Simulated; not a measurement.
# ZrBrN: the cost of one run

Program: an electronic-structure code. Level of theory: DFT PBE+D3(BJ), scalar-relativistic, plane waves, PAW. These are calculated values, not measurements.

2 further runs of the same task are left out: 2 set aside as unsound or not needed.

**1. The system as given**

Symmetry: R-3m, No. 166, trigonal system. Conventional cell: a = 3.654 Å, b = 3.654 Å, c = 30.452 Å, α = 90.00°, β = 90.00°, γ = 120.00°. Around Zr (site symmetry 3m) lie 4 N at 2.15 to 2.16 Å and 3 Br at 2.89 Å. Around Br (site symmetry 3m) lie 3 Zr at 2.89 Å. N (site symmetry 3m) is surrounded by 4 Zr at 2.15 to 2.16 Å.

Structure file:

```xyz
6
Lattice="1.8271 1.0549 10.1508 -1.8271 1.0549 10.1508 0.0000 -2.1097 10.1508" Properties=species:S:1:pos:R:3 pbc="T T T"
Zr    0.0000    0.0000   26.6754
Zr    0.0000    0.0000    3.7770
Br    0.0000    0.0000   18.5038
Br    0.0000    0.0000   11.9486
N     0.0000    0.0000   24.5126
N     0.0000    0.0000    5.9399
```

Source of the structure: the Materials Project (structure only).

**8. The grid**

Atoms count from 1 in the order of the input.

The upper layer of a bilayer is slid over the lower one; relaxed at each slide: nothing; the origin of the map has Br7 above Br6; the distance between the facing planes is held at 3.23 Å.

- slide of the upper layer along the first cell vector, from Br7 above Br6: 6 values from 0.000 to 0.833, periodic
- slide of the upper layer along the second cell vector, from Br7 above Br6: 6 values from 0.000 to 0.833, periodic

Nothing else is relaxed. Points are written as (first, second).

The two vectors of the plane (Å): (3.635, 0.000, 0.000); (-1.817, 3.148, 0.000).

(The set-up runs are not shown.)

**9. Grid point (0/6, 0/6) of the map's two axes**

input.yaml

```yaml
crystal:
  lattice:
    - [3.6348219556, 0.0, 0.0]
    - [-1.8174109778, 3.1478481518, 0.0]
    - [0.0, 0.0, 30.6356254739]
  atoms:
    - { symbol: Br, position: [0.0, 0.0, 0.1468878122] }
    - { symbol: Zr, position: [0.6666666667, 0.3333333333, 0.2116649165] }
    - { symbol: "N", position: [0.3333333333, 0.6666666667, 0.2257866154] }
    - { symbol: "N", position: [0.6666666667, 0.3333333333, 0.2823738186] }
    - { symbol: Zr, position: [0.3333333333, 0.6666666667, 0.2964955175] }
    - { symbol: Br, position: [0.0, 0.0, 0.3612726218] }
    - { symbol: Br, position: [0.0, 0.0, 0.4667054292] }
    - { symbol: Zr, position: [0.6666666667, 0.3333333333, 0.5314825336] }
    - { symbol: "N", position: [0.3333333333, 0.6666666667, 0.5456042325] }
    - { symbol: "N", position: [0.6666666667, 0.3333333333, 0.6021914357] }
    - { symbol: Zr, position: [0.3333333333, 0.6666666667, 0.6163131346] }
    - { symbol: Br, position: [0.0, 0.0, 0.6810902389] }
basis:
  ecutwfc: 420
kpoints:
  mp_grid: { grid: [9, 9, 1] }
hamiltonian:
  xc: pbe
  dispersion: d3bj
scf:
  occupations: { method: gaussian, width: 0.05 }
output:
  forces: true
  eigenvalues: true
efield:
  axis: 3
  dipole_correction: true
  ramp_width: 0.04
```

Launch:

```console
$ dft run input.yaml --threads 1 --pin off --max-ram 3072MiB --backend cpu --events-out ev --progress --plain --runs-dir out
```

**Question.** How long does this run take on 1 thread of Arm Neoverse N1, shared host, and how much memory does it need?

About 57 s, with a peak of 0.57 GiB.
